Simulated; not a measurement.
# EuMn (CsCl type): the equilibrium volume, part 4 of 4

At what volume is EuMn (CsCl type) free of pressure? The start comes from a prototype table, not from a measured structure.

DFT PBE+U (U_eff = 6 eV on Eu 4f), scalar-relativistic, plane waves, PAW. Earlier steps stand in the parts before.

## (6) Next volume: 26.569 Å³/atom

Input file input.yaml:

```yaml
crystal:
  lattice:
    - [3.7595588182, 0.0, 0.0]
    - [0.0, 3.7595588182, 0.0]
    - [0.0, 0.0, 3.7595588182]
  atoms:
    - { symbol: Eu, position: [0.0, 0.0, 0.0], spin: 7.77 }
    - { symbol: Mn, position: [0.5, 0.5, 0.5], spin: -4.34 }
basis:
  ecutwfc: 420
  ecutrho_ratio: 4
kpoints:
  mp_grid: { grid: [8, 8, 8] }
hamiltonian:
  xc: pbe
  hubbard:
    sites:
      - { species: Eu, l: f, u_eff: 6.0, starting_ns: start.occupation_matrices }
    ns_hold: { iters: 6 }
scf:
  occupations: { method: gaussian, width: 0.05 }
  lower_state_search: "off"
output:
  forces: true
  stress: true
  eigenvalues: true
  populations: true
  hubbard: { sites: [{ species: Eu, l: f }] }
magnetization:
  spin_polarized: true
```

start.occupation_matrices holds the open shells' occupation matrices from the neighbouring geometry.

The run is started by

```sh
$ dft run input.yaml --threads 2 --pin off --max-ram 2662MiB --backend cpu --events-out ev --progress --plain --runs-dir out
```

Standard output:

```text
Warning: RAYON_NUM_THREADS=2 ignored (pool sized by the plan → 2); use --threads N
Eu: projections on atomic orbitals take those of the free atom [Kr 4d10] 4f7 5s2 5p6 5d0 6s2, of charge +0.00 (hamiltonian.pseudopotentials.projection_atoms); the dataset's partial waves leave at most 1.0e-3 of an orbital's norm unspanned inside its sphere
Mn: projections on atomic orbitals take those of the free atom [Ne] 3s2 3p6 3d5 4s2, of charge +0.00 (hamiltonian.pseudopotentials.projection_atoms); the dataset's partial waves leave at most 9.0e-7 of an orbital's norm unspanned inside its sphere
hamiltonian.hubbard.sites[].starting_ns: atoms 0 take their starting occupation matrices from start.occupation_matrices, whose run converged (SHA-256 )
Engine: dft, aarch64-unknown-linux-gnu
Pseudopotentials: kind: paw
Pseudopotential: Eu, paw, valence charge 17, recommended cutoff 420 eV (normal), Eu.paw
Pseudopotential: Mn, paw, valence charge 15, recommended cutoff 420 eV (normal), Mn.paw
Functional definition: PBE
  parameter kappa = 0.804
  parameter beta = 0.06672455060314922
  exchange = pbe_x(kappa = kappa, mu = beta*pi^2/3)
  correlation = pbe_c(beta = beta)
Crystal: 2 atoms, lattice volume = 53.139 Å³
Basis set: ecut = 420 eV, 1021 PW (Γ), exchange–correlation on 54×54×54 points (8 copies of the dense FFT grid, shifted against one another)
Bands: 27, of which v1, the nominal top of the filled ones, is band 16 counted from 1 (15 counted from 0)
Symmetry: 48 space group operations
Space group: Pm-3m (ITA 221), of the structure as read, at distance tolerance 3.8e-5 Å
Magnetic group: BNS 221.92 (UNI 1594), of the structure as read, at distance tolerance 3.8e-5 Å
k-points: 35 of 512
Non-local potential: Eu, projectors of the file, l = 0: 3, l = 1: 2, l = 2: 2, l = 3: 3
Non-local potential: Mn, projectors of the file, l = 0: 3, l = 1: 2, l = 2: 3, l = 3: 1
PAW form: soft (Blöchl's): semilocal exchange-correlation on the pseudo side does not see the compensation charge
PAW one-centre angular grid: Eu, 590 points (default); XC on 64 Gauss nodes
PAW one-centre angular grid: Mn, 590 points (default); XC on 64 Gauss nodes
Initial density: superposition of atomic densities (chi_scale 0.1, normalization cell)
Starting moments: Σ|m| = 12.11 μB on 2 of 2 sites
Initial wavefunctions: pseudopotential atomic-orbital guess
Functional: x = pbe(κ = 0.804, μ = 0.2195149727645171), c = pbe(β = 0.06672455060314922)
SCF iter   1: F=—  HF=-12661.983804 eV  |F-HF|=—  |Δ(HF+E_count)|=         —  Δρ=2.59e-1 (↑2.59e-1 ↓1.95e-1)  dr2=2.31e0  dr2_m=2.50e1  M=3.748 μB ∫|m|=11.735 μB  β_m=1.00  ethr=3.10e-3  ⟨swp⟩=4.9  Hψ=6999  notcnv=0  defer=1
preconditioner: auto → Kerker (q_TF=auto, 2.507 Å⁻¹)  [metal: Δε(μ)=0.055 eV  Ē_g=11.146 eV  σ=0.050 eV  W_gap=0.49  n_scr=18 (ndim 8)  ℏωp=23.9 eV  f_vac=0.000  D(μ)=1.97/eV (n_scr^D=18)]
spin=Collinear: Kerker preconditioning applied to the charge; magnetization (m = ρ↑ − ρ↓) channel mixes plain (no charge-response kernel on spin).
SCF iter   2: F=—  HF=-12656.773035 eV  |F-HF|=—  |Δ(HF+E_count)|=    5.21e0  Δρ=4.60e-2 (↑4.60e-2 ↓1.88e-2)  dr2=5.09e-1  dr2_m=4.71e-1  M=3.638 μB ∫|m|=11.687 μB  β_m=1.00  ethr=3.10e-3  ⟨swp⟩=2.9  Hψ=4349  notcnv=0  defer=342
SCF iter   3: F=—  HF=-12659.024228 eV  |F-HF|=—  |Δ(HF+E_count)|=    2.25e0  Δρ=1.03e-2 (↑1.03e-2 ↓4.14e-3)  dr2=8.50e-2  dr2_m=8.72e-3  M=3.601 μB ∫|m|=11.616 μB  β_m=0.30  ethr=1.59e-3  ⟨swp⟩=2.8  Hψ=3028  notcnv=0  defer=351
SCF iter   4: F=—  HF=-12661.628680 eV  |F-HF|=—  |Δ(HF+E_count)|=    2.60e0  Δρ=5.44e-3 (↑5.25e-3 ↓5.44e-3)  dr2=2.14e-2  dr2_m=1.01e-2  M=3.570 μB ∫|m|=11.575 μB  β_m=0.30  ethr=2.66e-4  ⟨swp⟩=2.7  Hψ=3124  notcnv=0  defer=351
SCF iter   5: F=—  HF=-12662.939202 eV  |F-HF|=—  |Δ(HF+E_count)|=    1.31e0  Δρ=7.33e-3 (↑7.33e-3 ↓5.52e-3)  dr2=4.64e-3  dr2_m=1.80e-2  M=3.549 μB ∫|m|=11.532 μB  β_m=0.30  ethr=6.70e-5  ⟨swp⟩=2.6  Hψ=3143  notcnv=0  defer=348
SCF iter   6: F=—  HF=-12663.595565 eV  |F-HF|=—  |Δ(HF+E_count)|=   6.56e-1  Δρ=5.76e-3 (↑3.11e-3 ↓5.76e-3)  dr2=3.52e-3  dr2_m=9.28e-3  M=3.557 μB ∫|m|=11.536 μB  β_m=0.30  ethr=1.45e-5  ⟨swp⟩=2.6  Hψ=3248  notcnv=0  defer=353
SCF iter   7: F=—  HF=-12663.892185 eV  |F-HF|=—  |Δ(HF+E_count)|=   2.97e-1  Δρ=4.88e-3 (↑4.37e-3 ↓4.88e-3)  dr2=2.12e-4  dr2_m=1.04e-2  M=3.551 μB ∫|m|=11.519 μB  β_m=0.30  ethr=1.10e-5  ⟨swp⟩=2.3  Hψ=2838  notcnv=0  defer=353
Mixer restart at iter 7: flushing history
spin-set hold released at iteration 7 (site moments contracting): the magnetisation degrees of freedom join the quasi-Newton model from the next iteration; the mixer history was flushed
SCF iter   8: F=—  HF=-12664.026622 eV  |F-HF|=—  |Δ(HF+E_count)|=         —  Δρ=4.12e-3 (↑3.91e-3 ↓4.12e-3)  dr2=2.13e-4  dr2_m=7.80e-3  M=3.551 μB ∫|m|=11.514 μB  β_m=0.30  ethr=6.62e-7  ⟨swp⟩=3.0  Hψ=3247  notcnv=0  defer=353
SCF iter   9: F=—  HF=-12664.092873 eV  |F-HF|=—  |Δ(HF+E_count)|=   6.63e-2  Δρ=3.38e-3 (↑3.26e-3 ↓3.38e-3)  dr2=1.83e-4  dr2_m=5.35e-3  M=3.552 μB ∫|m|=11.511 μB  β_m=0.64  ethr=6.62e-7  ⟨swp⟩=3.1  Hψ=2957  notcnv=0  defer=353
SCF iter  10: F=—  HF=-12664.160245 eV  |F-HF|=—  |Δ(HF+E_count)|=   6.74e-2  Δρ=7.00e-4 (↑6.94e-4 ↓7.00e-4)  dr2=3.39e-5  dr2_m=2.33e-4  M=3.558 μB ∫|m|=11.504 μB  β_m=0.82  ethr=5.72e-7  ⟨swp⟩=3.0  Hψ=3886  notcnv=0  defer=353
SCF iter  11: F=—  HF=-12664.160398 eV  |F-HF|=—  |Δ(HF+E_count)|=   1.53e-4  Δρ=2.58e-4 (↑2.58e-4 ↓1.50e-4)  dr2=2.96e-5  dr2_m=1.42e-5  M=3.559 μB ∫|m|=11.503 μB  β_m=0.79  ethr=1.06e-7  ⟨swp⟩=2.0  Hψ=2658  notcnv=0  defer=352
SCF iter  12: F=—  HF=-12664.160402 eV  |F-HF|=—  |Δ(HF+E_count)|=   3.52e-6  Δρ=2.59e-4 (↑2.59e-4 ↓5.86e-5)  dr2=3.34e-5  dr2_m=6.78e-6  M=3.561 μB ∫|m|=11.504 μB  β_m=0.59  ethr=9.25e-8  ⟨swp⟩=2.1  Hψ=2514  notcnv=0  defer=352
SCF iter  13: F=—  HF=-12664.160389 eV  |F-HF|=—  |Δ(HF+E_count)|=   1.25e-5  Δρ=8.10e-5 (↑8.10e-5 ↓2.03e-5)  dr2=3.40e-6  dr2_m=6.82e-7  M=3.561 μB ∫|m|=11.504 μB  β_m=0.79  ethr=9.25e-8  ⟨swp⟩=1.6  Hψ=1849  notcnv=0  defer=352
SCF iter  14: F=—  HF=-12664.160388 eV  |F-HF|=—  |Δ(HF+E_count)|=   9.33e-7  Δρ=1.10e-5 (↑1.10e-5 ↓9.31e-6)  dr2=2.52e-7  dr2_m=2.68e-9  M=3.561 μB ∫|m|=11.504 μB  β_m=0.72  ethr=1.06e-8  ⟨swp⟩=1.7  Hψ=2006  notcnv=0  defer=352
SCF iter  15: F=-12664.160388 eV  HF=-12664.160388 eV  |F-HF|=2.97e-8  |Δ(HF+E_count)|=   2.45e-8  Δρ=6.27e-6 (↑6.27e-6 ↓4.75e-6)  dr2=4.73e-8  dr2_m=9.07e-10  M=3.561 μB ∫|m|=11.504 μB  ethr=3.13e-10  ⟨swp⟩=11.7  Hψ=10539  notcnv=0
SCF 1 converged in 15 iterations: F = -12664.160388 eV  dr2 = 4.73e-8
SCF converged after 15 iterations
Magnetization: 3.5607 μB (17.7804 up, 14.2196 down)
Absolute magnetization: 11.5036 μB (∫|ρ↑−ρ↓|, with the PAW one-centre terms)
Spin contamination: 3.9558 ħ² per cell (⟨S²⟩ above its minimum at these occupations)
Per-site moments (μB) at R_I (Å): [(7.065601051461665, 1.3430477954779882), (-3.9585092988236643, 1.3430477954779882)]
Free energy (F): -12664.160388 eV
Harris-Foulkes:  -12664.160388 eV  (|F-HF|=2.97e-8)
Internal energy: -12664.157427 eV  (E = F + TS)
E sigma→0 (E₀):  -12664.158908 eV
Entropy (-TS):   -0.002961 eV (-1.480 meV/atom)
Fermi energy:    11.131009 eV
--- Per-component energies (eV) ---
  E_band       = -310.752538
  E_kinetic    = 652.055791
  E_local      = -4175.111994  (includes V_loc(G=0)·N_el)
  E_nonlocal   = 726.847881
  E_hartree    = 1691.167232
  E_xc         = -288.064787
  E_vxc        = -344.507266  (∫ρ·V_xc dr)
  E_hubbard    = 0.205846  (on-site DFT+U / exact-exchange correction)
  E_vhub       = -20.425620  (the Hubbard potential's part of the band-sum identity)
  E_paw        = -7695.133423  (= ΣΔE_a)
  E_vpaw       = -531.957075  (= ΣTr[D̂ρ^β])
  E_aug_tail   = -0.000010  (compensation charges beyond the density's cutoff)
  E_ewald      = -3576.123964
  E_smearing   = -0.002961  (= −TS)
  E_closure    = -0.000000  (closes the sum)
  Σ components = -12664.160388   (vs F -12664.160388, Δ=0.00e0)
--- Specified on-site occupations, and those of the state reported ---
  electrons in the specified blocks: 6.9453 specified, 6.9458 found
  site 0 (l=f) ↑: largest change of an orbital's occupation 0.0001; electrons 6.9377 specified, 6.9383 found; spectral distance 0.0002
  site 0 (l=f) ↓: largest change of an orbital's occupation 0.0000; electrons 0.0075 specified, 0.0075 found; spectral distance 0.0000
--- Forces (eV/Å), atoms counted from 1 ---
  atom   1  Eu    -0.00000000     0.00000000     0.00000000
  atom   2  Mn     0.00000000     0.00000000    -0.00000000
  max |Σ_I F_I| component: 4.17e-29 eV/Å
--- Stress (GPa, compression-positive) ---
        0.019486      -0.000000       0.000000
       -0.000000       0.019486       0.000000
       -0.000000       0.000000       0.019486
  P = ⅓ Tr σ = 0.0195 GPa (0.195 kbar)
--- Band table (eV; the first three rows and the last of 70) ---
  k-point 0 ↑: bands = ["-66.0282", "-34.8506", "-34.8506", "-34.8506", "-29.2717", "-8.0043", "-8.0043", "-8.0043", "5.9021", "9.0259", "9.0259", "9.0259", "9.0327", "9.0327", "9.0327", "9.1141", "9.8582", "9.8582", "12.2001", "12.2001", "12.2001", "13.6735", "13.6735", "16.8826", "16.8826", "16.8826", "17.4371"]
  k-point 1 ↑: bands = ["-66.0283", "-34.8512", "-34.8505", "-34.8505", "-29.2688", "-8.0650", "-7.9993", "-7.9993", "6.1375", "8.9760", "9.0006", "9.0258", "9.0258", "9.0476", "9.0476", "9.1028", "9.9619", "10.0242", "12.1936", "12.1936", "12.2483", "13.5340", "13.6735", "15.7520", "15.7520", "16.8327", "16.8649"]
  k-point 2 ↑: bands = ["-66.0286", "-34.8525", "-34.8502", "-34.8502", "-29.2618", "-8.2080", "-7.9873", "-7.9873", "6.7929", "8.8799", "8.9513", "9.0182", "9.0182", "9.0762", "9.0925", "9.0925", "10.0988", "10.4384", "12.1892", "12.1892", "12.3679", "13.1352", "13.3878", "14.6271", "14.6271", "16.4586", "16.7076"]
  k-point 34 ↓: bands = ["-70.1646", "-38.9189", "-38.9189", "-38.9189", "-26.0234", "-5.8940", "-5.8940", "-5.8940", "8.4409", "8.4409", "8.4409", "9.1026", "9.1026", "10.7092", "10.7092", "10.7092", "12.8434", "18.3515", "18.3515", "18.3515", "19.7480", "19.7480", "19.8326", "19.8326", "19.8326", "19.9144", "19.9144"]
Occupation matrices written to <dir>
--- Löwdin populations: 2 sites ---
  site symbol       q [e]    m [muB]
     0     Eu     17.5785     7.7135
     1     Mn     14.3200    -4.1886
  spilling = 0.003170 (of n_electrons = 32.000000)
--- Occupation matrices: 1 shell (run DFT+U table (all-electron-ortho-atomic); ε = 1.10e-4) ---
  Eu0 f_4F: site group Oh (m-3m)
  Eu0 f_4F up     Tr n = 6.9383  λ = 0.989 0.989 0.989 0.992 0.993 0.993 0.993  [3× z(x2-y2) 0.33 (T2u 1.00) T2u(1.00) | xyz 1.00 (A2u 1.00) A2u(1.00) | 3× z3 0.33 (T1u 1.00) T1u(1.00)]
  Eu0 f_4F dn     Tr n = 0.0075  λ = 0.001 0.001 0.001 0.001 0.001 0.001 0.001  [3× z3 0.33 (T1u 1.00) T1u(1.00) | 3× z(x2-y2) 0.33 (T2u 1.00) T2u(1.00) | xyz 1.00 (A2u 1.00) A2u(1.00)]
  specified occupation → Eu0 f_4F up: matrix, ‖Δ‖_F = 0.0002, Tr Δ = -0.0006, displaced = 0.0003, d_λ = 0.0002; orbital distance = 0.0000
  specified occupation → Eu0 f_4F dn: matrix, ‖Δ‖_F = 0.0000, Tr Δ = +0.0001, displaced = 0.0000, d_λ = 0.0000; orbital distance = 0.0000
  Tr n, λ and their labels are of the run-group-symmetrised matrices; stabiliser: 48 of 96 elements of G0×{1,Θ} (closed), max defect 3.8e-15 at τ = 2.3e-5
```

Wall time 5.3 s (2 threads of Arm Neoverse V2, shared host); peak memory 0.42 GiB.

This gives: volume 26.569 Å³/atom, pressure 0.02 GPa, no gap, spin moments in the atoms' spheres Eu 7.07; Mn -3.96 μB.

## (7) Pressure against volume so far

```csv
step,level,mesh,relaxed,volume (Å³/atom),pressure (GPa)
2,PBE+U,4×4×4,nothing,24.500,3.85
3,PBE+U,8×8×8,nothing,24.500,2.66
4,PBE+U,8×8×8,nothing,24.934,1.97
5,PBE+U,8×8×8,nothing,26.466,0.11
6,PBE+U,8×8×8,nothing,26.569,0.02
```

The cell before and after:

| cell as typed | before | after | change |
| --- | --- | --- | --- |
| a (Å) | 3.659 | 3.760 | +2.7 % |
| b (Å) | 3.659 | 3.760 | +2.7 % |
| c (Å) | 3.659 | 3.760 | +2.7 % |
| volume (Å³/atom) | 24.500 | 26.569 | +8.4 % |
| shortest distance (Å) | 3.169 | 3.256 | +2.7 % |
| space group | Pm-3m | Pm-3m | same |

## (8) What came out

This closing draws on all 4 parts. Changes of volume or cell count from the first structure of part 1.

| quantity | value |
| --- | --- |
| volume | 26.569 Å³/atom |
| pressure | 0.02 GPa |
| conventional cell | a = 3.760 Å, b = 3.760 Å, c = 3.760 Å, α = 90.00°, β = 90.00°, γ = 90.00° |
| gap on the mesh | none (metal) |
| spin moments in spheres | Eu 7.07; Mn -3.96 μB |

**Reading.** From the first run shown, the volume went from 24.50 to 26.57 Å³/atom (+8.4 %) in 5 runs, where the pressure is zero within 0.02 GPa. With a Hubbard U or exact exchange the result depends on the state in which the open shell ends, and a lower one can't be excluded. Spin–orbit coupling is left out, though the cell holds Eu; it splits the 4f levels.
